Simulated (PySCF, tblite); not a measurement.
# C5H16AsBO: geometry, infrared bands and NMR shifts

Aim: predict the infrared bands and NMR shifts of C5H16AsBO (`[BH3-][AsH2+][C@H](CC)COC`).

Programs: tblite 0.8.0 and PySCF 2.14.0, with density-fitted response routines of our own. Each step states its level of theory. These are calculated values for one molecule in the gas phase, unless marked as measured. Atoms are numbered from 0 throughout.

## 1. The starting structure

24 atoms, charge 0, multiplicity 1; geometry from: force field or distance geometry start.

Bonds of the start (Å): B0–As1 2.04, As1–C2 1.93, C2–C3 1.50, C3–C4 1.51, C2–C5 1.52, C5–O6 1.37, O6–C7 1.39, B0–H8 1.19, B0–H9 1.20, B0–H10 1.19, As1–H11 1.59, As1–H12 1.58, C2–H13 1.13, C3–H14 1.13, C3–H15 1.11, C4–H16 1.13, C4–H17 1.11, C4–H18 1.11, C5–H19 1.09, C5–H20 1.12, C7–H21 1.13, C7–H22 1.09, C7–H23 1.11.

## 2. Optimising the geometry with GFN2-xTB

What the job is given:

```
{"job": {"kind": "relax", "xc": "GFN2-xTB", "basis": "xTB"}, "charge": 0, "multiplicity": 1}
B      3.272700    -0.893700     0.305700
As     1.304500    -0.762000     0.825500
C      0.410900     0.335500    -0.488000
C      0.174000     1.765500    -0.098500
C     -0.657600     1.964800     1.143400
C     -0.828500    -0.383900    -0.994500
O     -1.749200    -0.678900    -0.023300
C     -2.805700    -1.339700    -0.646600
H      3.475700    -0.180100    -0.628200
H      4.027600    -0.669200     1.207100
H      3.470500    -1.995500    -0.084100
H      0.698800    -2.223500     0.688100
H      1.082400    -0.294700     2.313700
H      1.095300     0.387200    -1.387500
H      1.149700     2.302900     0.078100
H     -0.306300     2.254700    -0.973400
H     -0.540500     3.039400     1.485600
H     -0.333400     1.367600     2.021000
H     -1.746000     1.849600     0.933600
H     -1.311000     0.097900    -1.839000
H     -0.440400    -1.371300    -1.358800
H     -3.620000    -1.622100     0.088000
H     -2.491400    -2.237400    -1.183100
H     -3.343900    -0.693400    -1.377000
```

Launch:

```
$ OMP_NUM_THREADS=1 python probes_run.py task.json out
```

One launch serves the whole session: the jobs run in the order shown.

The program printed:

```text
step      E/eV     max force
  0    -720.44514    2.109
  1    -720.74307    1.267
  2    -720.90433    0.992
  3    -721.03278    0.722
  4    -721.12432    0.888
  5    -721.17085    0.737
  6    -721.19787    0.347
  7    -721.21232    0.329
  8    -721.22690    0.339
  9    -721.24011    0.421
 10    -721.25071    0.329
 11    -721.25951    0.240
 12    -721.26837    0.260
 13    -721.27596    0.165
 14    -721.28138    0.193
 15    -721.28579    0.152
 16    -721.29040    0.202
 17    -721.29544    0.193
 18    -721.30006    0.128
 19    -721.30366    0.132
 20    -721.30729    0.151
 21    -721.31252    0.234
 22    -721.31957    0.247
 23    -721.32690    0.209
 24    -721.33308    0.181
 25    -721.33862    0.157
 26    -721.34419    0.191
 27    -721.35002    0.186
 28    -721.35529    0.157
 29    -721.35955    0.165
 30    -721.36350    0.176
 31    -721.36736    0.160
 32    -721.37041    0.100
 33    -721.37245    0.084
 34    -721.37412    0.102
 35    -721.37603    0.139
 36    -721.37808    0.116
 37    -721.37996    0.090
 38    -721.38169    0.097
 39    -721.38356    0.126
 40    -721.38576    0.151
 41    -721.38803    0.102
 42    -721.39003    0.100
 43    -721.39177    0.126
 44    -721.39368    0.133
 45    -721.39612    0.136
 46    -721.39906    0.124
 47    -721.40171    0.123
 48    -721.40438    0.117
 49    -721.40678    0.104
 50    -721.40930    0.100
 51    -721.41237    0.110
 52    -721.41639    0.138
 53    -721.42069    0.165
 54    -721.42428    0.194
 55    -721.42856    0.225
 56    -721.43475    0.155
 57    -721.44176    0.121
 58    -721.44676    0.117
 59    -721.45272    0.138
 60    -721.45674    0.141
 61    -721.46003    0.115
 62    -721.46298    0.154
 63    -721.46555    0.118
 64    -721.47019    0.104
 65    -721.47284    0.112
 66    -721.47733    0.119
 67    -721.48083    0.109
 68    -721.48489    0.154
 69    -721.48889    0.159
 70    -721.49202    0.167
 71    -721.49622    0.126
 72    -721.50004    0.088
 73    -721.50279    0.095
 74    -721.50537    0.107
 75    -721.50710    0.099
 76    -721.50855    0.077
 77    -721.51000    0.083
 78    -721.51185    0.095
 79    -721.51387    0.097
 80    -721.51532    0.095
 81    -721.51659    0.081
 82    -721.51767    0.063
 83    -721.51958    0.078
 84    -721.52059    0.082
 85    -721.52231    0.075
 86    -721.52348    0.078
 87    -721.52455    0.058
 88    -721.52543    0.056
 89    -721.52618    0.058
 90    -721.52690    0.078
 91    -721.52772    0.078
 92    -721.52874    0.068
 93    -721.52966    0.068
 94    -721.53036    0.062
 95    -721.53093    0.061
 96    -721.53160    0.050
 97    -721.53253    0.067
 98    -721.53390    0.098
 99    -721.53579    0.105
100    -721.53834    0.125
101    -721.54094    0.146
102    -721.54493    0.126
103    -721.54933    0.122
104    -721.55307    0.118
105    -721.55676    0.108
106    -721.56106    0.114
107    -721.56411    0.136
108    -721.56575    0.208
109    -721.56927    0.125
110    -721.57169    0.083
111    -721.57518    0.109
112    -721.57860    0.169
113    -721.58223    0.189
114    -721.58526    0.132
115    -721.58774    0.094
116    -721.58982    0.118
117    -721.59146    0.165
118    -721.59377    0.156
119    -721.59597    0.077
120    -721.59813    0.066
121    -721.59884    0.063
122    -721.59985    0.070
123    -721.60087    0.068
124    -721.60208    0.081
125    -721.60313    0.071
126    -721.60389    0.060
127    -721.60447    0.051
128    -721.60509    0.055
129    -721.60581    0.063
130    -721.60653    0.060
131    -721.60704    0.053
132    -721.60755    0.042
133    -721.60820    0.049
134    -721.60897    0.069
135    -721.60966    0.060
136    -721.61014    0.032
137    -721.61046    0.027
138    -721.61072    0.034
139    -721.61093    0.037
140    -721.61112    0.028
141    -721.61129    0.027
142    -721.61144    0.021
143    -721.61157    0.024
144    -721.61170    0.022
145    -721.61186    0.028
146    -721.61210    0.038
147    -721.61241    0.039
148    -721.61276    0.045
149    -721.61312    0.048
150    -721.61355    0.043
151    -721.61406    0.046
152    -721.61455    0.042
153    -721.61489    0.032
154    -721.61509    0.029
155    -721.61525    0.026
156    -721.61542    0.029
157    -721.61560    0.029
158    -721.61577    0.023
159    -721.61592    0.026
160    -721.61604    0.022
161    -721.61615    0.021
162    -721.61625    0.021
163    -721.61635    0.024
164    -721.61643    0.023
165    -721.61649    0.018
166    -721.61653    0.016
167    -721.61657    0.017
168    -721.61662    0.016
169    -721.61665    0.011
170    -721.61668    0.014
171    -721.61671    0.014
172    -721.61675    0.017
173    -721.61679    0.017
174    -721.61684    0.015
175    -721.61687    0.019
176    -721.61691    0.017
177    -721.61694    0.011
178    -721.61696    0.010
179    -721.61698    0.010
```

The steps of the relaxation: (not every step is listed)

```tsv
step	energy from step 0 (eV)	largest force (eV/Å)
0	0.0000	2.1093
1	-0.2979	1.2671
2	-0.4592	0.9917
3	-0.5876	0.7219
4	-0.6792	0.8882
5	-0.7257	0.7370
6	-0.7527	0.3469
7	-0.7672	0.3295
8	-0.7818	0.3393
24	-0.8879	0.1814
40	-0.9406	0.1507
56	-0.9896	0.1546
72	-1.0549	0.0882
88	-1.0803	0.0564
104	-1.1079	0.1176
120	-1.1530	0.0661
136	-1.1650	0.0324
152	-1.1694	0.0420
168	-1.1715	0.0163
174	-1.1717	0.0149
175	-1.1717	0.0194
176	-1.1718	0.0170
177	-1.1718	0.0109
178	-1.1718	0.0099
179	-1.1718	0.0101
```

Distances of close pairs at the start and the end, largest changes first:

```tsv
bond	before (Å)	after (Å)	change (Å)
As1–H11	1.588	1.489	-0.099
As1–H12	1.576	1.478	-0.097
C4–H16	1.134	1.088	-0.046
C7–H21	1.132	1.088	-0.044
As1–C2	1.931	1.974	+0.043
C5–O6	1.370	1.407	+0.037
C3–H14	1.128	1.097	-0.030
C2–H13	1.131	1.102	-0.029
```

The end geometry stands in the next job.

## 3. Infrared spectrum with GFN2-xTB

What the job is given:

```
{"job": {"kind": "ir", "xc": "GFN2-xTB", "basis": "xTB"}, "charge": 0, "multiplicity": 1}
B      3.219183    -0.410126     0.940137
As     1.320336    -0.971354     0.432314
C      0.371761     0.150066    -0.886466
C      0.385539     1.613151    -0.445839
C     -0.262691     1.829202     0.914157
C     -1.015494    -0.396570    -1.195344
O     -1.629651    -0.814344    -0.000304
C     -2.937774    -1.284300    -0.180759
H      3.072504     0.612634     1.539729
H      3.658605    -1.293496     1.607154
H      3.770721    -0.273481    -0.110185
H      1.104481    -2.286509    -0.230992
H      0.309705    -1.221511     1.481512
H      0.970053     0.077509    -1.809466
H      1.433953     1.932830    -0.392021
H     -0.115824     2.229037    -1.200021
H     -0.260133     2.886522     1.171901
H      0.301257     1.282574     1.677131
H     -1.288700     1.469659     0.918363
H     -1.632004     0.373392    -1.689635
H     -0.935299    -1.254841    -1.885279
H     -3.302428    -1.586226     0.799072
H     -2.961219    -2.144870    -0.861197
H     -3.588618    -0.499185    -0.586405
```

The program printed:

```text
mode    cm-1     km/mol
  1      52.8      4.12
  2      72.7      3.34
  3      84.4      3.49
  4      95.4      7.11
  5     104.0      1.91
  6     153.2      2.09
  7     162.8      2.06
  8     201.9      2.60
  9     223.7      4.82
 10     234.8      0.53
 11     280.2      4.33
 12     299.8      4.57
 13     319.8      0.38
 14     412.6      1.21
 15     424.0      2.17
 16     535.5      8.71
 17     586.3     10.68
 18     673.0     85.49
 19     721.7     17.49
 20     763.1     67.82
 21     799.9      4.88
 22     823.7      2.87
 23     873.3      3.42
 24     964.6     38.09
 25     981.6    216.58
 26    1005.4      4.59
 27    1025.8     12.06
 28    1051.4     12.30
 29    1085.1    100.96
 30    1103.7     48.76
 31    1131.3      3.92
 32    1135.9     31.26
 33    1147.4      7.07
 34    1169.4     12.10
 35    1191.0     28.62
 36    1193.3     33.87
 37    1196.1     29.40
 38    1240.3      4.72
 39    1267.2      1.26
 40    1291.9      3.45
 41    1340.1      7.54
 42    1354.3      8.78
 43    1403.2      5.89
 44    1410.2      0.84
 45    1469.4      5.30
 46    1471.7      1.76
 47    1480.5      6.73
 48    1485.8      2.57
 49    1490.1      4.71
 50    1496.2      0.22
 51    1995.5    531.62
 52    2067.8    439.00
 53    2393.4    178.72
 54    2402.1    118.04
 55    2432.8    160.16
 56    2806.8     68.11
 57    2833.3     57.39
 58    2846.9     89.57
 59    2896.1     50.54
 60    2915.3     32.90
 61    2919.0     62.74
 62    2936.1      9.75
 63    2945.6    113.83
 64    3028.6     36.62
 65    3030.4     16.98
 66    3043.0     16.59
```

The strongest bands and the atoms that carry them (share of the mass-weighted mode):

```tsv
cm⁻¹	km/mol	atoms
982	216.6	H12 43 %, H11 40 %
1085	101.0	H10 28 %, H8 27 %, H9 23 %, B0 11 %
1996	531.6	H11 98 %
2068	439.0	H12 98 %
2393	178.7	H8 72 %, H10 19 %
2402	118.0	H10 73 %, H8 20 %
2433	160.2	H9 92 %
2946	113.8	H17 63 %, H15 30 %
```

## 4. Nuclear shieldings: PBE0/pcSseg-1

Same as in step 3 but for these lines:

```diff
@@ -1,2 +1,2 @@
-{"job": {"kind": "ir", "xc": "GFN2-xTB", "basis": "xTB"}, "charge": 0, "multiplicity": 1}
+{"job": {"kind": "nmr", "xc": "PBE0", "basis": "pcSseg-1"}, "charge": 0, "multiplicity": 1}
 B      3.219183    -0.410126     0.940137
```

Method: GIAO PBE0/pcSseg-1 NMR shielding, non-relativistic, gas phase.

The program printed:

```text
coarse grid: 83144 points
cycle   1  E = -2535.0310138594  dE = -1.255e-01  |g| = 9.752e-01  |ddm| = 4.166e+00
cycle   2  E = -2534.9697444321  dE =  6.127e-02  |g| = 1.060e+00  |ddm| = 1.539e+00
cycle   3  E = -2535.1495895466  dE = -1.798e-01  |g| = 1.943e-01  |ddm| = 1.001e+00
cycle   4  E = -2535.1553947716  dE = -5.805e-03  |g| = 6.610e-02  |ddm| = 1.698e-01
cycle   5  E = -2535.1561430781  dE = -7.483e-04  |g| = 7.994e-03  |ddm| = 5.791e-02
cycle   6  E = -2535.1561552215  dE = -1.214e-05  |g| = 2.588e-03  |ddm| = 1.120e-02
cycle   7  E = -2535.1561570080  dE = -1.787e-06  |g| = 6.165e-04  |ddm| = 2.985e-03
final grid: 177488 points
cycle   8  E = -2535.1562141565  dE = -6.668e-08  |g| = 6.789e-04  |ddm| = 2.478e-03
cycle   9  E = -2535.1562140882  dE =  6.838e-08  |g| = 8.537e-04  |ddm| = 1.360e-03
cycle  10  E = -2535.1562142753  dE = -1.871e-07  |g| = 7.050e-05  |ddm| = 7.779e-04
cycle  11  E = -2535.1562142766  dE = -1.292e-09  |g| = 1.191e-05  |ddm| = 7.359e-05
cycle  12  E = -2535.1562142766  dE = -2.274e-11  |g| = 3.495e-06  |ddm| = 1.229e-05
converged SCF energy = -2535.1562142766

GIAO shielding tensors (ppm)
atom      isotropic    diamagn.    paramagn.     s11        s22        s33       span
  0 B      148.244     188.987     -40.743    140.696    143.642    160.395     19.699
  1 As    1514.933    2879.843   -1364.910   1350.711   1479.055   1715.034    364.323
  2 C      143.409     251.797    -108.388    133.665    139.748    156.815     23.150
  3 C      157.344     248.742     -91.398    145.397    156.454    170.182     24.785
  4 C      171.416     250.631     -79.215    163.829    169.102    181.318     17.489
  5 C      107.022     247.049    -140.027     81.914     98.148    141.003     59.089
  6 O      302.416     403.549    -101.133    274.586    305.105    327.558     52.972
  7 C      126.585     241.650    -115.065     95.536     98.893    185.325     89.789
  8 H       30.616      29.455       1.161     26.010     29.773     36.065     10.055
  9 H       30.583      28.620       1.963     26.193     28.208     37.349     11.155
 10 H       30.735      29.404       1.330     26.494     28.710     36.999     10.505
 11 H       27.851      31.866      -4.016     20.356     23.499     39.697     19.341
 12 H       26.680      32.324      -5.644     18.906     23.799     37.335     18.428
 13 H       29.349      33.667      -4.318     26.002     26.589     35.457      9.455
 14 H       29.428      31.937      -2.509     24.825     28.386     35.073     10.249
 15 H       30.067      31.749      -1.682     25.303     27.815     37.083     11.780
 16 H       30.620      29.527       1.093     25.937     26.942     38.981     13.044
 17 H       30.668      32.699      -2.031     25.350     32.620     34.034      8.685
 18 H       30.440      32.796      -2.356     24.576     31.306     35.439     10.863
 19 H       28.217      32.626      -4.409     24.666     27.878     32.107      7.441
 20 H       28.056      32.524      -4.468     23.791     27.379     32.999      9.208
 21 H       27.795      28.596      -0.801     23.418     25.073     34.894     11.476
 22 H       28.460      27.997       0.462     24.140     25.916     35.323     11.183
 23 H       28.310      28.160       0.150     23.920     25.860     35.148     11.228
```

Wall time 47 s (1 thread of Arm Neoverse V2, shared host); peak memory 1.2 GiB.

Shifts follow as δ = σ(reference) − σ, with reference shieldings (ppm) from runs at the same level and on the same kind of geometry: 1H TMS 31.72, 13C TMS 186.9, 17O H2O 336.1, 11B BF3·OEt2 100.1, 75As AsH3 1989. The references are single molecules in the gas phase, so shifts against H2O, NH3, PH3, H3PO4 or CFCl3 are not on the usual liquid scales and can be off by tens of ppm. Shifts against hydride references such as AlH4− lie on their own scale. Atoms listed in one row are averaged.

```tsv
atoms	environment	σ (ppm)	δ (ppm)
C5	sp3 CH2 bonded to O	107.0	79.9
C7	methyl carbon bonded to O	126.6	60.3
C2	sp3 CH bonded to As	143.4	43.5
C3	sp3 CH2	157.3	29.6
C4	methyl carbon	171.4	15.5
H12	hydrogen on an arsenic bonded to C, B	26.68	5.04
H11	hydrogen on an arsenic bonded to C, B	27.85	3.87
H20	hydrogen on an sp3 CH2 bonded to O	28.06	3.66
H21, H22, H23	hydrogen on a methyl carbon bonded to O	28.19	3.53
H19	hydrogen on an sp3 CH2 bonded to O	28.22	3.50
H13	hydrogen on an sp3 CH bonded to As	29.35	2.37
H14	hydrogen on an sp3 CH2	29.43	2.29
H15	hydrogen on an sp3 CH2	30.07	1.65
H16, H17, H18	hydrogen on a methyl carbon	30.58	1.14
H8, H9, H10	hydrogen on a boron bonded to As	30.64	1.07
B0	boron bonded to As, 3 H	148.2	-48.2
As1	arsenic bonded to C, B, 2 H	1515	474
O6	ether oxygen	302.4	33.7
```

The run also stored atomic charges by several schemes (e):

```tsv
atoms	Mulliken	IAO	Hirshfeld	ESP fit
B0	-0.15	-0.64	-0.15	-0.26
As1	0.11	0.74	0.37	0.41
C2	-0.47	-0.28	-0.06	-0.13
C3	-0.21	-0.25	-0.07	0.17
C4	-0.28	-0.42	-0.12	-0.31
C5	0.14	-0.05	0.00	-0.08
O6	-0.53	-0.40	-0.12	-0.17
C7	-0.02	-0.20	-0.04	-0.33
```

Mayer bond orders: B0–As1 0.75, As1–C2 0.94, C2–C3 1.02, C3–C4 1.05, C2–C5 0.99, C5–O6 0.92, O6–C7 0.93.

## 5. What came out

```
                                                              quantity                                                           value
                             strongest single infrared mode (GFN2-xTB)                                           1996 cm⁻¹, 532 km/mol
                                          zero-point energy (GFN2-xTB)                                                  122.9 kcal/mol
                                13C shifts against TMS (PBE0/pcSseg-1)                                79.9, 60.3, 43.5, 29.6, 15.5 ppm
1H shifts against TMS (PBE0/pcSseg-1, means over atoms taken as alike)  5.04, 3.87, 3.66, 3.53, 3.50, 2.37, 2.29, 1.65, 1.14, 1.07 ppm
                           11B shifts against BF3·OEt2 (PBE0/pcSseg-1)                                                       -48.2 ppm
                              75As shifts against AsH3 (PBE0/pcSseg-1)                                                         474 ppm
                                17O shifts against H2O (PBE0/pcSseg-1)                                                        33.7 ppm
```

**Reading.** Over 179 steps the energy fell by 1.172 eV; of the close pairs, As1–H11 changed most, 1.588 to 1.489 Å. No mode is imaginary among the 66: a minimum at this level. The strongest single mode, at 1996 cm⁻¹, moves mainly H11. Unscaled tight-binding wavenumbers are off by several per cent, some by more. Its intensities can rank the bands wrongly. C5 (sp3 CH2 bonded to O) lies farthest downfield among carbon, at 79.9 ppm; deshielded by the electronegative neighbour. At PBE0/pcSseg-1: Shielding is most anisotropic at As1 (span 364 ppm, paramagnetic term -1365 ppm). Spin-orbit coupling is left out, which matters for shieldings and couplings at and beside the heavy atoms.
